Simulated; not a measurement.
# AlClFHO: molecular dynamics, part 2 of 2

Aim: follow the molecule's vibrations and see whether its bonds hold. The start is relaxed first. Runs: 40 steps of 2 fs at constant energy, with velocities drawn for 300 K; 40 steps of 2 fs under a Langevin thermostat at 200 K; 166 steps of 1 fs under a Nosé-Hoover thermostat at 3000 K.

RKS B3LYP/def2-SVP. The steps go on from the part before.

## Step 10: More of the same log: dynamics from the last frame of an earlier run

The log, continued (excerpt; [...] marks lines left out):

```text
md step    84: t =    84.00 fs  T =  2634.8 K  F+E_penalty+E_count = -23895.35713010 eV  E_kin = 1.021726 eV  conserved = -23894.97791848 eV  (29 SCF iters)
[...]
md step   104: t =   104.00 fs  T =  2222.8 K  F+E_penalty+E_count = -23895.41184579 eV  E_kin = 0.861946 eV  conserved = -23894.98129153 eV  (28 SCF iters)
[...]
md step   124: t =   124.00 fs  T =  2816.9 K  F+E_penalty+E_count = -23895.32957315 eV  E_kin = 1.092320 eV  conserved = -23894.99270759 eV  (28 SCF iters)
[...]
md step   144: t =   144.00 fs  T =  5967.4 K  F+E_penalty+E_count = -23895.18686616 eV  E_kin = 2.314039 eV  conserved = -23894.97464759 eV  (29 SCF iters)
[...]
md step   164: t =   164.00 fs  T =  3960.9 K  F+E_penalty+E_count = -23895.23443134 eV  E_kin = 1.535965 eV  conserved = -23894.97368853 eV  (30 SCF iters)
[...]
md step   165: t =   165.00 fs  T =  3921.0 K  F+E_penalty+E_count = -23895.32513940 eV  E_kin = 1.520489 eV  conserved = -23894.97587015 eV  (29 SCF iters)
[...]
md step   166: t =   166.00 fs  T =  4235.4 K  F+E_penalty+E_count = -23895.56970803 eV  E_kin = 1.642415 eV  conserved = -23894.98621762 eV  (25 SCF iters)
Total energy: -23895.56993401 eV, -878.1459980758 hartree
Atom 0 at    -0.137610    -0.112977    -0.119317 Å, force    -2.304895    -0.486724     2.191692 eV/Å
Atom 1 at     0.077295    -0.106282     1.602683 Å, force     0.534386    -2.514767     1.872128 eV/Å
Atom 2 at     0.318989    -0.781726     2.407484 Å, force    -0.999786     2.684837    -3.495143 eV/Å
Atom 3 at     1.212147    -0.030921    -0.990025 Å, force     1.224648     0.155802    -1.211479 eV/Å
Atom 4 at    -2.128660    -0.240552    -1.048536 Å, force     1.545647     0.160853     0.642802 eV/Å
Dipole moment:     0.092170    -0.211373     0.345778 e Å
```

It took 5 min on 1 thread of Arm Neoverse V2, shared host; peak memory 0.12 GiB.

## Step 11: The trajectory

The trajectory, every 7 steps (energies from step 0):

| time (fs) | T (K) | potential energy change (meV/atom) | conserved energy change (meV/atom) |
| --- | --- | --- | --- |
| 0.0 | 3000 | 0.0 | 0.00 |
| 7.0 | 1074 | 151.7 | -0.04 |
| 14.0 | 1346 | 143.8 | 0.69 |
| 21.0 | 3143 | 70.8 | -0.70 |
| 28.0 | 4233 | 85.0 | 2.41 |
| 35.0 | 4610 | 151.8 | 0.02 |
| 42.0 | 2842 | 317.4 | -0.42 |
| 49.0 | 6140 | 82.1 | 0.06 |
| 56.0 | 4481 | 161.5 | 2.61 |
| 63.0 | 2832 | 216.0 | 1.06 |
| 70.0 | 2798 | 203.2 | 2.62 |
| 77.0 | 3838 | 99.7 | 0.29 |
| 84.0 | 2635 | 159.4 | 2.56 |
| 91.0 | 2798 | 107.5 | -1.27 |
| 98.0 | 754 | 258.1 | 2.43 |
| 105.0 | 2808 | 104.3 | 0.95 |
| 112.0 | 3080 | 105.8 | 2.01 |
| 119.0 | 3776 | 69.4 | -2.72 |
| 126.0 | 2598 | 193.9 | -0.53 |
| 133.0 | 2994 | 225.6 | 2.89 |
| 140.0 | 5860 | 149.0 | 1.58 |
| 147.0 | 7944 | 61.6 | 1.53 |
| 154.0 | 2126 | 481.1 | 5.63 |
| 161.0 | 6160 | 76.7 | -1.48 |
| 166.0 | 4235 | 116.9 | 0.90 |

time (fs), T (K) and a bar:
```
      0.0       3000 ###########
      7.0       1074 
     14.0       1346 ##
     22.0       2940 ##########
     29.0       4652 ####################
     36.0       4466 ###################
     43.0       3486 ##############
     51.0       6426 ##############################
     58.0       4944 ######################
     65.0       1327 #
     72.0       4067 #################
     79.0       4272 ##################
     87.0       3651 ##############
     94.0       1110 
    101.0       2150 ######
    108.0       4006 ################
    115.0       3760 ###############
    123.0       2481 ########
    130.0       2539 ########
    137.0       6114 ############################
    144.0       5967 ###########################
    152.0       3074 ###########
    159.0       6034 ############################
    166.0       4235 ##################
```

Maxima of the velocity power spectrum (cm⁻¹, relative height; resolution about 400 cm⁻¹): 600 (100), 1110 (85).

## Step 12: Frames from the trajectory

Extended XYZ, with forces in eV/Å:

```xyz
5
time_fs=21.0 T=3143 dE=0.3540
Al   -0.139   -0.180   -0.128   -1.222    0.222    2.535
O     0.071   -0.079    1.646   -0.178   -0.872   -1.527
H     0.285   -0.699    2.380   -0.298    0.677   -1.110
F     1.200    0.166   -1.011    0.259   -0.036   -0.490
Cl   -2.118   -0.310   -1.049    1.439    0.008    0.592
5
time_fs=42.0 T=2842 dE=1.5869
Al   -0.217   -0.089   -0.065    2.124   -2.025   -5.244
O    -0.009   -0.272    1.561    0.035    2.345    0.662
H    -0.029    0.733    1.314    0.542   -0.335    3.785
F     1.201    0.112   -1.065   -1.866   -0.048    1.255
Cl   -2.013   -0.304   -1.000   -0.834    0.064   -0.457
5
time_fs=62.0 T=3665 dE=0.7939
Al   -0.150   -0.114   -0.132   -2.356    0.814    3.551
O    -0.049   -0.064    1.653    0.142   -1.993   -2.460
H    -0.001   -1.071    1.583    0.007    1.051    1.534
F     1.091    0.064   -1.065    3.055    0.319   -2.162
Cl   -1.987   -0.302   -0.998   -0.848   -0.191   -0.464
5
time_fs=83.0 T=3030 dE=0.6607
Al   -0.150   -0.035   -0.030    0.738   -0.499   -1.490
O    -0.027   -0.218    1.638    0.800    1.111    3.696
H     0.178    0.014    2.675   -0.819   -0.920   -4.720
F     1.186    0.043   -1.172   -1.779    0.041    1.840
Cl   -2.054   -0.312   -1.043    1.059    0.267    0.674
5
time_fs=104.0 T=2223 dE=0.7422
Al   -0.163   -0.057   -0.101   -1.527   -0.929    1.990
O     0.055   -0.262    1.615   -2.920    4.111    0.693
H    -0.586    0.580    2.007    2.646   -3.636   -1.178
F     1.102    0.045   -1.057    1.998    0.301   -1.476
Cl   -2.015   -0.292   -1.021   -0.197    0.153   -0.029
5
time_fs=124.0 T=2817 dE=0.8245
Al   -0.210   -0.224   -0.098    1.738    1.787   -0.706
O    -0.027   -0.008    1.588    1.710   -4.000   -0.243
H     0.477   -0.965    1.613   -1.271    3.061    1.139
F     1.169    0.083   -1.044   -0.883   -0.571    0.517
Cl   -2.007   -0.257   -1.007   -1.295   -0.277   -0.706
5
time_fs=145.0 T=6937 dE=0.6334
Al   -0.159   -0.238   -0.092   -0.429    1.145    0.359
O     0.130   -0.096    1.605   -1.352    2.933    1.978
H    -0.145    0.710    2.292    0.994   -3.425   -3.030
F     1.216    0.057   -1.006   -0.616   -0.454    0.035
Cl   -2.125   -0.240   -1.059    1.403   -0.199    0.658
5
time_fs=166.0 T=4235 dE=0.5844
Al   -0.138   -0.113   -0.119   -2.305   -0.487    2.192
O     0.077   -0.106    1.603    0.534   -2.515    1.872
H     0.319   -0.782    2.408   -1.000    2.685   -3.495
F     1.212   -0.031   -0.990    1.225    0.156   -1.212
Cl   -2.129   -0.241   -1.048    1.546    0.161    0.643
```

On run 3: Against a set 3000 K the second half averages 3695 K with a spread of 1683 K. The conserved energy strays from its start by at most 5.73 meV/atom, 2.1 % of the mean kinetic energy, fair for a step of 1 fs. No bond forms or breaks.

## Step 13: Outcome

This closing draws on all 2 parts.

| quantity | value |
| --- | --- |
| relaxation of the start | 7 moves, 0.353 eV lower |
| run 1: length | 40 steps of 2 fs |
| run 1: temperature, first and last step | 300 and 191 K |
| run 1: temperature, second half | mean 159 K, from 115 to 202 K |
| run 1: potential energy, second half | +12 meV/atom from this run's first step |
| run 1: largest change of the total energy | 2.58 meV/atom |
| run 1: bonds formed or broken | 0 |
| run 2: length | 40 steps of 2 fs |
| run 2: temperature, first and last step | 160 and 310 K |
| run 2: temperature, second half | mean 309 K, from 214 to 406 K |
| run 2: potential energy, second half | +7 meV/atom from this run's first step |
| run 2: bonds formed or broken | 0 |
| run 3: length | 166 steps of 1 fs |
| run 3: temperature, first and last step | 3000 and 4235 K |
| run 3: temperature, second half | mean 3695 K, from 754 to 7944 K |
| run 3: potential energy, second half | +162 meV/atom from this run's first step |
| run 3: largest change of the conserved energy | 5.73 meV/atom |
| run 3: bonds formed or broken | 0 |

Mean temperatures of the second halves: 159 K, 309 K, 3695 K. No bond formed or broke in any run. Averages from a run of 166 fs with 5 atoms are rough. The nuclei move classically, without zero-point motion, which matters most for hydrogen.
